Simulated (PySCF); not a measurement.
# PbSe (SMILES [Se][Pb]): levels of theory compared

Wanted: a comparison of 6 runs (CAM-B3LYP/def2-TZVPP, M06-L/def2-TZVPP, r2SCAN/def2-TZVPP, revPBE/def2-TZVPP, wB97M-V/def2-TZVPP, wB97X/def2-TZVPP) of PbSe. 

The results are computed with PySCF 2.14.0.

2 further runs of the same task are left out: 2 set aside as unsound or not needed.

### 1 The system as given

PbSe: 2 atoms, total charge 0, spin state singlet. SMILES: `[Se][Pb]`. The Se1–Pb2 distance was set to 2.763 Å, away from the relaxed value.

Bond lengths: Se1–Pb2 2.763 Å.

### 2 A single-point energy at CAM-B3LYP/def2-TZVPP (core potential) (run 1)

The input, calc.py:

```python
from pyscf import gto, dft

mol = gto.Mole()
mol.atom = '''
Se       0.000000       0.000000      -0.365330
Pb       0.000000       0.000000       2.397170
'''
mol.basis = 'def2-tzvpp'
mol.max_memory = 1860
mol.ecp = {'Pb': 'def2-svp'}
mol.verbose = 3
mol.build()

myscf = dft.RKS(mol, xc='cam-b3lyp')
myscf.grids.level = 5
myscf.conv_tol = 1e-10
myscf.kernel()
if not myscf.converged:
    myscf = myscf.newton().run(myscf.mo_coeff, myscf.mo_occ)

energy = myscf.e_tot
print('E = %.10f Eh' % energy)
```

The run is started by

```console
$ OMP_NUM_THREADS=1 python calc.py
```

Standard output:

```text
converged SCF energy = -2594.53975995917
E = -2594.5397599592 Eh
```

Wall time 30 s (1 thread of Arm Neoverse V1, shared host); peak memory 0.47 GiB.

### 3 A single-point energy at M06-L/def2-TZVPP (core potential) (run 2)

The input, job.py:

```python
from pyscf import gto, dft

mol = gto.Mole()
mol.atom = '''
Se     0.000000     0.000000    -0.690374
Pb     0.000000     0.000000     4.529995
'''
mol.ecp = {'Pb': 'def2-svp'}
mol.max_memory = 1860
mol.basis = 'def2-tzvpp'
mol.charge = 0
mol.verbose = 3
mol.unit = 'bohr'
mol.build()

ks = dft.RKS(mol)
ks.xc = 'm06-l'
ks.grids.level = 5
ks.conv_tol = 1e-10
ks.kernel()
if not ks.converged:
    ks = ks.newton().run(ks.mo_coeff, ks.mo_occ)

etot = ks.e_tot
print('Final energy', etot)
```

The run is started by

```console
$ OMP_NUM_THREADS=1 python job.py
```

Standard output:

```text
converged SCF energy = -2594.5028091706
Final energy -2594.5028091705985
```

It took 23 s on 1 thread of Arm Neoverse V1, shared host; peak memory 0.51 GiB.

### 4 A single-point energy at r2SCAN/def2-TZVPP (core potential) (run 3)

The input, input.xyz:

```xyz
2
PbSe
Se     0.000000     0.000000    -0.365330
Pb     0.000000     0.000000     2.397170
```

The input, job.py:

```python
from pyscf import gto, dft

mol = gto.Mole()
mol.atom = 'input.xyz'
mol.verbose = 4
mol.ecp = {'Pb': 'def2-svp'}
mol.basis = 'def2-tzvpp'
mol.max_memory = 1860
mol.build()

mf = dft.RKS(mol)
mf.xc = 'r2scan'
mf.grids.level = 5
mf.conv_tol = 1e-10
mf.kernel()
if not mf.converged:
    mf = mf.newton().run(mf.mo_coeff, mf.mo_occ)

etot = mf.e_tot
print('E = %.10f Eh' % etot)
```

The run is started by

```console
$ OMP_NUM_THREADS=1 python job.py
```

Standard output:

```text
PySCF version 2.14.0

[... 81 lines left out ...]
converged SCF energy = -2594.53806173438
E = -2594.5380617344 Eh
```

Wall time 22 s (1 thread of Arm Neoverse V1, shared host); peak memory 0.5 GiB.

Runs 4 to 5 aren't shown in full; the table further down has their settings and results.

### 5 The energy at wB97X/def2-TZVPP (core potential) (run 6)

The input, job.py:

```python
from pyscf import gto, dft

mol = gto.M(
    atom='Se 0.000000 -0.000000 -0.365330; Pb -0.000000 0.000000 2.397170',
    verbose=4,
    basis='def2-tzvpp',
    ecp={'Pb': 'def2-svp'},
    max_memory=1860,
)

myscf = dft.RKS(mol, xc='wb97x')
myscf.conv_tol = 1e-10
myscf.grids.level = 5
myscf.kernel()
if not myscf.converged:
    myscf = myscf.newton().run(myscf.mo_coeff, myscf.mo_occ)

etot = myscf.e_tot
print(f'total energy: {etot:.8f} hartree')
```

The run is started by

```console
$ OMP_NUM_THREADS=1 python job.py
```

Standard output:

```text
PySCF version 2.14.0

[... 77 lines left out ...]
converged SCF energy = -2594.51203448511
total energy: -2594.51203449 hartree
```

Wall time 29 s (1 thread of Arm Neoverse V1, shared host); peak memory 0.47 GiB.

### 6 All runs side by side

```csv
run,level,nlc grid,energy (Eh),dipole moment (D),HOMO energy (eV),LUMO energy (eV),wall time
1,CAM-B3LYP/def2-TZVPP (core potential),–,-2594.539760,5.79,-7.20,-2.26,30 s
2,M06-L/def2-TZVPP (core potential),–,-2594.502809,5.11,-5.32,-3.43,23 s
3,r2SCAN/def2-TZVPP (core potential),–,-2594.538062,5.21,-5.53,-3.56,22 s
4,revPBE/def2-TZVPP (core potential),–,-2594.352197,4.89,-5.27,-3.52,12 s
5,wB97M-V/def2-TZVPP (core potential),1,-2594.237151,6.00,-7.96,-1.45,55 s
6,wB97X/def2-TZVPP (core potential),–,-2594.512034,6.13,-8.05,-1.45,29 s
```

### 7 Results

| quantity | value |
| --- | --- |
| run 6: total energy | -2594.51203 Eh |
| run 6: dipole moment | 6.13 D |
| run 6: HOMO energy | -8.05 eV |
| run 6: LUMO energy | -1.45 eV |
| run 6: HOMO–LUMO gap | 6.60 eV |

The dipole moment (its size) runs from 4.89 D (revPBE/def2-TZVPP) to 6.13 D (wB97X/def2-TZVPP). The HOMO–LUMO gap runs from 1.75 eV (revPBE/def2-TZVPP) to 6.60 eV (wB97X/def2-TZVPP). Totals of different functionals can't be ranked against each other. All runs together took 2.8 min, the longest 55 s.
